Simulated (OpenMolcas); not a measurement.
# Nd³⁺ with 4 ligands (fluoride): CASSCF levels and susceptibility, part 2 of 2

Which state of Nd³⁺ lies lowest among these ligands, how large is the field, and what χT follows?

OpenMolcas 26.06; ANO-RCC-VDZP, DKH2, active space 3 electrons in 7 orbitals (4f), orbitals: highest spin of each parity. Surroundings: 4 ligands (fluoride) in tetrahedron coordination (Td) at 2.24 Å. A charge of +0.25 e stands 2.6 Å behind each ligand. Ligand basis ANO-RCC-VDZP. The steps go on from the part before.

## (5) RASSI: spin-orbit coupling between the states

The input, a.inp:

```
&RASSI
NrOfJobIphs=2 30 43
1 2 3 4 5 6 7 8 9 10 11 12 13 14 15 16 17 18 19 20 21 22 23 24 25 26 27
28 29 30
1 2 3 4 5 6 7 8 9 10 11 12 13 14 15 16 17 18 19 20 21 22 23 24 25 26 27
28 29 30 31 32 33 34 35 36 37 38 39 40 41 42 43
IphNames
JOB001
JOB002
EJob
SpinOrbit
DIPRint=1.0
SOCoupling=1000.0
Subsets=2
Property=9
'ANGMOM' 1 'ANGMOM' 2 'ANGMOM' 3 'MLTPL  1' 1 'MLTPL  1' 2 'MLTPL  1' 3
'AMFI' 1 'AMFI' 2 'AMFI' 3
SOProperty=3
'ANGMOM' 1 'ANGMOM' 2 'ANGMOM' 3
```

The log of the run:

```text
SPIN-FREE ENERGIES:
  (Shifted by EMIN (a.u.) =     -10014.8607247633)

 SF State       Relative EMIN(au)   Rel lowest level(eV)    D:o, cm**(-1)

     1             0.0000000000        0.0000000000              0.0000
     2             0.0000118467        0.0003223645              2.6000
     3             0.0002046613        0.0055691168             44.9180
     4             0.0002046613        0.0055691168             44.9180
     5             0.0002046613        0.0055691168             44.9180
     6             0.0002106963        0.0057333381             46.2425
     7             0.0002106963        0.0057333381             46.2425
     8             0.0002106963        0.0057333381             46.2425
     9             0.0016807073        0.0457343743            368.8726
    10             0.0016807073        0.0457343743            368.8726
    11             0.0018133806        0.0493445995            397.9910
    12             0.0018133806        0.0493445995            397.9910
    13             0.0018133806        0.0493445995            397.9910
    31             0.0650984355        1.7714186725          14287.4551
    32             0.0650984355        1.7714186725          14287.4551
    33             0.0650984355        1.7714186725          14287.4551
    34             0.0652360112        1.7751622992          14317.6495
    35             0.0652360112        1.7751622992          14317.6495
    14             0.0652792119        1.7763378490          14327.1310
    36             0.0656943839        1.7876352557          14418.2507
    37             0.0656943839        1.7876352557          14418.2507
    38             0.0656943839        1.7876352557          14418.2507
    39             0.0659454009        1.7944657755          14473.3426
    40             0.0659454009        1.7944657755          14473.3426
    41             0.0659454009        1.7944657755          14473.3426
    15             0.0664782413        1.8089651011          14590.2875
    16             0.0665921334        1.8120642639          14615.2839
    17             0.0665921334        1.8120642639          14615.2839
    18             0.0665921334        1.8120642639          14615.2839
    19             0.0668319800        1.8185908218          14667.9242
    20             0.0668319800        1.8185908218          14667.9242
    21             0.0668319800        1.8185908218          14667.9242
    42             0.0865812514        2.3559958734          19002.3882
    43             0.0865812514        2.3559958734          19002.3882
    44             0.0865812514        2.3559958734          19002.3882
    45             0.0868687803        2.3638199345          19065.4935
    46             0.0868687803        2.3638199345          19065.4935
    47             0.0870219136        2.3679869029          19099.1024
    48             0.0870219136        2.3679869029          19099.1024
    49             0.0870219136        2.3679869029          19099.1024
Eigenvalues of complex Hamiltonian:
   -----------------------------------
  (Shifted by EMIN (a.u.) =     -10014.8607247633)

 SO State       Relative EMIN(au)   Rel lowest level(eV)    D:o, cm**(-1)

     1            -0.0164514999        0.0000000002              0.0000
     2            -0.0164514999        0.0000000000              0.0000
     3            -0.0164514999        0.0000000002              0.0000
     4            -0.0164514999        0.0000000000              0.0000
     5            -0.0160902290        0.0098306837             79.2898
     6            -0.0160902290        0.0098306837             79.2898
     7            -0.0160902290        0.0098306835             79.2898
     8            -0.0160902290        0.0098306835             79.2898
     9            -0.0150643583        0.0377460471            304.4424
    10            -0.0150643583        0.0377460471            304.4424
    11            -0.0074066319        0.2461233970           1985.1191
    12            -0.0074066319        0.2461233970           1985.1191
    13            -0.0072869468        0.2493801948           2011.3869
    14            -0.0072869468        0.2493801948           2011.3869
    15            -0.0072869468        0.2493801950           2011.3869
    16            -0.0072869468        0.2493801950           2011.3869
    17            -0.0070439265        0.2559931126           2064.7237
    18            -0.0070439265        0.2559931126           2064.7237
    19            -0.0065764153        0.2687147414           2167.3306
    20            -0.0065764153        0.2687147414           2167.3306
    21            -0.0065764153        0.2687147414           2167.3306
    22            -0.0065764153        0.2687147414           2167.3306
    23             0.0022519104        0.5089457229           4104.9241
    24             0.0022519104        0.5089457229           4104.9241
    25             0.0023522950        0.5116773265           4126.9560
    26             0.0023522950        0.5116773263           4126.9560
    27             0.0023522950        0.5116773263           4126.9560
    28             0.0023522950        0.5116773265           4126.9560
    29             0.0024656610        0.5147621733           4151.8369
    30             0.0024656610        0.5147621733           4151.8369
    31             0.0030739213        0.5313137788           4285.3346
    32             0.0030739213        0.5313137788           4285.3346
    33             0.0031724620        0.5339952079           4306.9618
    34             0.0031724620        0.5339952077           4306.9618
    35             0.0031724620        0.5339952079           4306.9618
    36             0.0031724620        0.5339952077           4306.9618
    37             0.0122213183        0.7802271322           6292.9562
    38             0.0122213183        0.7802271321           6292.9562
    39             0.0122213183        0.7802271321           6292.9562
    40             0.0122213183        0.7802271322           6292.9562
    41             0.0122681044        0.7815002453           6303.2246
Weights of the five most important spin-orbit-free states for each spin-orbit state.

 SO State  Total energy (au)           Spin-free states, spin, and weights
 -------------------------------------------------------------------------------------------------------
    1        -0.016451       8 1.5  0.2054    2 1.5  0.1949    7 1.5  0.1730    3 1.5  0.0855    4 1.5  0.0788
    2        -0.016451       6 1.5  0.2439    2 1.5  0.1949    7 1.5  0.0955    5 1.5  0.0834    4 1.5  0.0830
    3        -0.016451       8 1.5  0.2076    2 1.5  0.1949    7 1.5  0.1730    3 1.5  0.0850    4 1.5  0.0792
    4        -0.016451       6 1.5  0.2445    2 1.5  0.1949    7 1.5  0.0998    5 1.5  0.0832    4 1.5  0.0828
    5        -0.016090       5 1.5  0.1816    1 1.5  0.1627    4 1.5  0.1318    8 1.5  0.0866   11 1.5  0.0602
    6        -0.016090       5 1.5  0.1857    1 1.5  0.1627    4 1.5  0.1327    8 1.5  0.0877   11 1.5  0.0602
    7        -0.016090       3 1.5  0.2035    1 1.5  0.1627    4 1.5  0.0968    7 1.5  0.0817    6 1.5  0.0665
    8        -0.016090       3 1.5  0.1972    1 1.5  0.1627    4 1.5  0.1010    7 1.5  0.0843    6 1.5  0.0632
    9        -0.015064      10 1.5  0.2075    9 1.5  0.2075   12 1.5  0.1803   13 1.5  0.1803   11 1.5  0.1803
   10        -0.015064      10 1.5  0.2075    9 1.5  0.2075   12 1.5  0.1803   13 1.5  0.1803   11 1.5  0.1803
   11        -0.007407       5 1.5  0.1483    3 1.5  0.1483    4 1.5  0.1483    6 1.5  0.1452    7 1.5  0.1452
   12        -0.007407       5 1.5  0.1483    3 1.5  0.1483    4 1.5  0.1483    6 1.5  0.1452    7 1.5  0.1452
```

These steps: 53 s of run time, 1 thread of Arm Neoverse V1, shared host.

States without spin-orbit coupling:

| state | degeneracy | E (cm-1) | free-ion L (%) |
| --- | --- | --- | --- |
| 4A1 | 1 | 0 | I (100) |
| 4A2 | 1 | 3 | I (100) |
| 4T1 | 3 | 45 | I (100) |
| 4T2 | 3 | 46 | I (100) |
| 4E | 2 | 369 | I (100) |
| 4T1 | 3 | 398 | I (100) |
| 2T2 | 3 | 14287 | H (100) |
| 2E | 2 | 14318 | H (100) |
| 4A1 | 1 | 14327 | F (100) |
| 2T1 | 3 | 14418 | H (100) |
| 2T2 | 3 | 14473 | H (100) |
| 4A2 | 1 | 14590 | S (100) |
| 4T1 | 3 | 14615 | F (100) |
| 4T2 | 3 | 14668 | F (100) |
| 2T1 | 3 | 19002 | G (98) |
| 2E | 2 | 19065 | G (98) |
| 2T2 | 3 | 19099 | G (99) |
| 2A2 | 1 | 19129 | G (100) |
| 2T2 | 3 | 21476 | K (99) |
| 2E | 2 | 21534 | K (98) |
| 2T1 | 3 | 21559 | K (99) |
| 2A1 | 1 | 21594 | K (100) |
| doublet | 6 | 21767 | K (99) |
| 4A2 | 1 | 22664 | G (100) |

With spin-orbit coupling:

```
E (cm-1)  Degeneracy  Label  2S+1     J  abs mJ (%)               g
     0.0           4     Γ8     4  4.50    5/2 (50)                
    79.3           4     Γ8     4  4.50    3/2 (50)                
   304.4           2     Γ7     4  4.49    1/2 (58)  2.65 2.65 2.65
    1985           2     Γ7     4  5.50    7/2 (73)  3.48 3.48 3.48
    2011           4     Γ8     4  5.50    5/2 (37)                
    2065           2     Γ6     4  5.50    3/2 (46)  3.44 3.44 3.44
    2167           4     Γ8     4  5.49    1/2 (42)                
    4105           2     Γ7     4  6.50    9/2 (69)  5.45 5.45 5.45
    4127           4     Γ8     4  6.50    7/2 (39)                
    4152           2     Γ6     4  6.50    5/2 (63)  3.07 3.07 3.07
    4285           2     Γ6     4  6.49    3/2 (57)  2.45 2.45 2.45
    4307           4     Γ8     4  6.49    1/2 (44)                
    6293           4     Γ8     4  7.50   11/2 (35)                
    6303           4     Γ8     4  7.50    9/2 (29)                
    6566           4     Γ8     4  7.49    3/2 (28)                
    6578           2     Γ6     4  7.49   13/2 (40)  6.81 6.81 6.81
    6579           2     Γ7     4  7.49    1/2 (51)  5.96 5.96 5.96
   15680           4     Γ8     2  4.42    7/2 (46)                
   15753           2     Γ7     2  4.49    1/2 (58)  3.48 3.48 3.48
   15792           4     Γ8     4  3.18    1/2 (37)                
   15837           4     Γ8     2  3.53    3/2 (43)                
   16850           4     Γ8     4  2.51    1/2 (50)                
   16925           2     Γ6     4  2.50    3/2 (83)  1.65 1.65 1.65
   17748           4     Γ8     4  1.52    3/2 (50)
```

The table of states holds 24 of 30 computed; the rest, higher up, is left out. Principal g values are given for doublets only; a zero marks a field direction without first-order Zeeman splitting.

Powder χT (cm³ K/mol): 0.75 at 2 K, 0.80 at 5 K, 0.88 at 10 K, 1.02 at 20 K, 1.32 at 50 K, 1.47 at 100 K, 1.54 at 150 K, 1.58 at 200 K, 1.60 at 250 K, 1.63 at 300 K.

The orbitals of the open shell are 99 to 100 % metal; the Mulliken charge of the metal is +2.30 e.

Stevens parameters of the J = 9/2 multiplet, 304 cm⁻¹ wide (cm⁻¹): B40 = 4.519e-02, B44 = 2.257e-01, B60 = -6.337e-04, B64 = 1.332e-02.

## (6) Summary of results

The summary covers parts 1 to 2.

```
                                            quantity                            value
                                              method                           CASSCF
                              spin-free ground state  4A1, 1-fold in its orbital part
first state of the same spin within the active space                  4A2 at 2.6 cm⁻¹
                                        lowest level                        4-fold Γ8
                                          next level                        79.3 cm⁻¹
                                         χT at 300 K                   1.63 cm³ K/mol
                           effective moment at 300 K                          3.61 μB
```

The spin-free ground state (4A1) comes to 100 % from free-ion I terms and keeps the highest spin of the shell. The doublets rest on orbitals optimised for another spin in at least one step, which raises them against the optimised states. Not all states of the active space went into the spin-orbit step. High states of lower spin are left out of the spin-orbit mixing, and CASSCF puts spin-flip levels too high. Spin-orbit splittings of 6p shells come out too small at this level.
